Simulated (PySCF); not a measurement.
# C8H9N: a tour of settings, part 2 of 2

PySCF 2.14.0. Atoms count from 0. The steps go on from the part before.

## Step 5: Nuclear shieldings: WP04/pcSseg-1

Job settings and geometry (Å):

```
{"job": {"kind": "nmr", "xc": "WP04", "basis": "pcSseg-1", "pop": false}, "charge": 0, "multiplicity": 1}
N      3.081965    -1.285845     0.157199
C      2.426905    -0.325988    -0.332349
C      1.029576     0.045970    -0.093627
C      0.486943     1.054404    -0.833136
C     -0.824075     1.596253    -0.658064
C     -1.898449     0.891101    -0.274864
C     -1.845635    -0.597231    -0.151155
C     -0.981503    -0.810292     1.051894
C      0.332102    -0.572811     1.012194
H      2.563587    -1.862102     0.820743
H      2.959911     0.289399    -1.054599
H      1.133165     1.572287    -1.532095
H     -0.928111     2.656394    -0.850339
H     -2.831120     1.389517    -0.053616
H     -1.368831    -1.031116    -1.034646
H     -2.835382    -1.029707    -0.020818
H     -1.450963    -1.157945     1.960870
H      0.941157    -0.815972     1.874752
```

With the program's defaults for keys left out, this is: GIAO WP04/pcSseg-1 NMR shielding, non-relativistic, gas phase.

Standard output:

```text
coarse grid: 15336 points
cycle   1  E = -373.6544384679  dE =  1.287e+00  |g| = 7.591e-01  |ddm| = 4.192e+00
cycle   2  E = -373.5027493939  dE =  1.517e-01  |g| = 1.101e+00  |ddm| = 2.049e+00
cycle   3  E = -373.7753293423  dE = -2.726e-01  |g| = 3.080e-01  |ddm| = 1.446e+00
cycle   4  E = -373.7979740814  dE = -2.264e-02  |g| = 6.123e-02  |ddm| = 3.380e-01
cycle   5  E = -373.7986826760  dE = -7.086e-04  |g| = 3.021e-02  |ddm| = 1.021e-01
cycle   6  E = -373.7988761088  dE = -1.934e-04  |g| = 1.407e-02  |ddm| = 3.596e-02
cycle   7  E = -373.7989272988  dE = -5.119e-05  |g| = 3.022e-03  |ddm| = 1.450e-02
cycle   8  E = -373.7989296414  dE = -2.343e-06  |g| = 7.844e-04  |ddm| = 3.536e-03
final grid: 149008 points
cycle   9  E = -373.8805438942  dE = -9.324e-05  |g| = 8.960e-03  |ddm| = 7.193e-02
cycle  10  E = -373.8805362922  dE =  7.602e-06  |g| = 1.061e-02  |ddm| = 2.119e-02
cycle  11  E = -373.8805642236  dE = -2.793e-05  |g| = 1.988e-03  |ddm| = 1.252e-02
cycle  12  E = -373.8805651035  dE = -8.799e-07  |g| = 7.433e-04  |ddm| = 2.366e-03
cycle  13  E = -373.8805652442  dE = -1.407e-07  |g| = 1.480e-04  |ddm| = 9.499e-04
cycle  14  E = -373.8805652486  dE = -4.407e-09  |g| = 5.857e-05  |ddm| = 1.933e-04
cycle  15  E = -373.8805652492  dE = -6.257e-10  |g| = 2.773e-05  |ddm| = 7.494e-05
converged SCF energy = -373.8805652492

GIAO shielding tensors (ppm)
atom      isotropic    diamagn.    paramagn.     s11        s22        s33       span
  0 N      -89.077     323.455    -412.531   -401.358   -103.286    237.414    638.772
  1 C        2.539     248.178    -245.638   -110.058     19.094     98.582    208.640
  2 C       31.055     261.284    -230.229    -64.183     15.080    142.269    206.452
  3 C       33.891     254.947    -221.056    -67.451     22.314    146.812    214.264
  4 C       43.355     255.463    -212.107    -66.460     47.136    149.390    215.850
  5 C       47.375     258.647    -211.272    -31.518     21.938    151.705    183.223
  6 C      141.412     251.891    -110.479    120.879    151.043    152.315     31.436
  7 C       50.365     258.999    -208.634    -31.869     32.109    150.853    182.722
  8 C       48.055     256.746    -208.691    -60.227     52.540    151.851    212.078
  9 H       21.463      36.732     -15.268     12.277     23.306     28.807     16.530
 10 H       24.103      29.206      -5.103     21.833     22.550     27.925      6.092
 11 H       25.221      33.204      -7.982     22.471     25.126     28.066      5.595
 12 H       25.578      30.217      -4.639     22.767     25.781     28.186      5.419
 13 H       26.591      30.861      -4.270     22.331     27.701     29.742      7.412
 14 H       30.801      32.828      -2.027     26.622     27.466     38.314     11.692
 15 H       29.032      30.085      -1.053     24.210     27.785     35.100     10.889
 16 H       26.645      32.549      -5.904     22.128     27.680     30.126      7.998
 17 H       25.632      34.492      -8.861     22.962     25.219     28.713      5.751
```

It took 23 s on 1 thread of Arm Neoverse V2, shared host; peak memory 0.93 GiB.

Key values: δ C1 172.6, C2 144.0, C3 141.2, C4 131.7, H9 10.53, H10 7.89 ppm.

## Step 6: Shielding tensors: OPBE/pcSseg-1

Job settings and geometry (Å):

```
{"job": {"kind": "nmr", "xc": "OPBE", "basis": "pcSseg-1", "pop": false, "grid": 0, "scf": {"max_cycle": 51}}, "charge": 0, "multiplicity": 1}
N      1.630359    -0.680212     0.083158
C      1.283833    -0.172448    -0.175813
C      0.544646     0.024318    -0.049529
C      0.257593     0.557780    -0.440729
C     -0.435936     0.844418    -0.348116
C     -1.004280     0.471392    -0.145403
C     -0.976341    -0.315935    -0.079961
C     -0.519215    -0.428644     0.556452
C      0.175682    -0.303017     0.535451
H      1.356138    -0.985052     0.434173
H      1.565793     0.153092    -0.557883
H      0.599444     0.831740    -0.810478
H     -0.490971     1.405232    -0.449829
H     -1.497662     0.735054    -0.028363
H     -0.724112    -0.545460    -0.547328
H     -1.499917    -0.544715    -0.011013
H     -0.767559    -0.612553     1.037300
H      0.497872    -0.431649     0.991744
```

Method: GIAO OPBE/pcSseg-1 NMR shielding, non-relativistic, gas phase.

Standard output:

```text
final grid: 15336 points
cycle   1  E = -340.4760608842  dE =  3.475e+01  |g| = 5.279e+00  |ddm| = 1.057e+02
cycle   2  E = -294.0296954745  dE =  4.645e+01  |g| = 1.434e+01  |ddm| = 5.140e+03
cycle   3  E = -344.2376020757  dE = -5.021e+01  |g| = 1.140e+00  |ddm| = 5.148e+03
cycle   4  E = -344.3109610725  dE = -7.336e-02  |g| = 1.105e+00  |ddm| = 9.005e+01
cycle   5  E = -344.4790738769  dE = -1.681e-01  |g| = 2.887e-01  |ddm| = 4.282e+01
cycle   6  E = -344.4905613177  dE = -1.149e-02  |g| = 8.050e-02  |ddm| = 9.971e+00
cycle   7  E = -344.4914099162  dE = -8.486e-04  |g| = 2.931e-02  |ddm| = 1.270e+01
cycle   8  E = -344.4915503873  dE = -1.405e-04  |g| = 8.662e-03  |ddm| = 4.892e+00
cycle   9  E = -344.4915617491  dE = -1.136e-05  |g| = 2.566e-03  |ddm| = 5.795e-01
cycle  10  E = -344.4915625722  dE = -8.231e-07  |g| = 1.174e-03  |ddm| = 1.783e-01
cycle  11  E = -344.4915627679  dE = -1.957e-07  |g| = 1.363e-04  |ddm| = 2.268e-02
cycle  12  E = -344.4915627708  dE = -2.932e-09  |g| = 1.914e-05  |ddm| = 6.781e-03
cycle  13  E = -344.4915627708  dE = -3.070e-11  |g| = 5.033e-06  |ddm| = 1.306e-03
converged SCF energy = -344.4915627708

GIAO shielding tensors (ppm)
atom      isotropic    diamagn.    paramagn.     s11        s22        s33       span
  0 N       25.255     393.882    -368.627    -79.877     -9.724    165.367    245.244
  1 C      -10.122     183.925    -194.047    -82.253    -19.569     71.456    153.708
  2 C       -1.313     179.897    -181.210    -93.415     -7.752     97.227    190.642
  3 C       -3.474     223.848    -227.322   -112.711    -22.666    124.954    237.664
  4 C       56.328     259.060    -202.732    -70.807     65.029    174.761    245.569
  5 C       92.128     282.107    -189.979      6.209     96.688    173.488    167.280
  6 C      176.241     300.844    -124.603    125.704    192.580    210.440     84.736
  7 C       92.598     234.143    -141.545    -21.223    117.582    181.433    202.656
  8 C       51.585     241.546    -189.961    -80.520     71.678    163.597    244.117
  9 H       40.134      71.719     -31.585     12.182     52.373     55.848     43.665
 10 H       24.640      77.345     -52.705     17.473     25.621     30.827     13.355
 11 H       28.260      53.655     -25.395      3.965     38.054     42.760     38.796
 12 H       39.257      68.298     -29.041     20.077     43.170     54.523     34.446
 13 H       43.534      64.381     -20.847     33.520     45.139     51.945     18.425
 14 H       54.032      39.442      14.590     43.432     48.228     70.436     27.005
 15 H       46.350      40.916       5.434     42.840     46.359     49.853      7.013
 16 H       44.474      46.932      -2.458     36.069     43.152     54.200     18.130
 17 H       39.632      62.892     -23.260     15.821     49.306     53.769     37.947
```

It took 26 s on 1 thread of Arm Neoverse V2, shared host; peak memory 0.78 GiB.

The run ended normally, but its values are not to be used for the molecule: all coordinates were scaled by 0.529, as when Å and bohr are mixed up; grid level 0 is too coarse. Its HOMO lies at -1.39 eV, against -6.81 eV in step 3 (PBE0/6-31++G**), a different level, so the two don't compare directly.

## Step 7: Side by side: NMR shifts

Shifts (ppm) of some atoms, chosen among heavy atoms and hydrogens apart, with basis size and wall time:

| run | C1 | C4 | C5 | C8 | H10 | H11 | N0 | functions | time |
| --- | --- | --- | --- | --- | --- | --- | --- | --- | --- |
| PBE0/6-31++G** | 163.6 | 122.3 | 119.2 | 117.4 | 8.48 | 7.32 | 311.6 | 216 | 40 s |
| WP04/pcSseg-1 | 172.6 | 131.7 | 127.7 | 127.0 | 7.89 | 6.78 | 338.3 | 198 | 23 s |

## Step 8: Summary of results

What follows sums up all 2 parts.

| quantity | value |
| --- | --- |
| ¹³C shifts against TMS (PBE0/6-31++G**) | 163.6, 136.3, 133.3, 122.3, 119.2, 117.4, 116.7, 32.2 ppm |
| ¹H shifts against TMS (PBE0/6-31++G**, means over atoms taken as alike) | 10.96, 8.48, 7.32, 6.88, 6.82, 5.91, 5.87, 2.27 ppm |
| ¹⁵N shifts against NH3 (PBE0/6-31++G**) | 311.6 ppm |
| largest coupling of the table (PBE/6-31G) | ¹J(C,H) C1–H10, 173.6 Hz |
| range of the shift of N0 | 311.6 to 338.3 ppm |
| property runs in this session | 5, of which 0 failed and 2 gave unsound results |

In words: Single values in the summary come from the first sound run of each kind (PBE0/6-31++G**; PBE/6-31G), which need not be the best level. At PBE0/6-31++G**: Shielding is most anisotropic at N0 (span 582 ppm, paramagnetic term -358 ppm). In the run at PBE/6-31G, the largest coupling of the table is C1–H10, 173.6 Hz, of which the Fermi-contact term gives 172.7 Hz. Couplings across rotatable bonds belong to this one conformer; where others are populated, the observed values are averages. In ppm, N0 moves most: its shift spreads over 26.7 ppm, from 311.6 (PBE0/6-31++G**) to 338.3 (WP04/pcSseg-1). Couplings from bases without tight functions are rough.
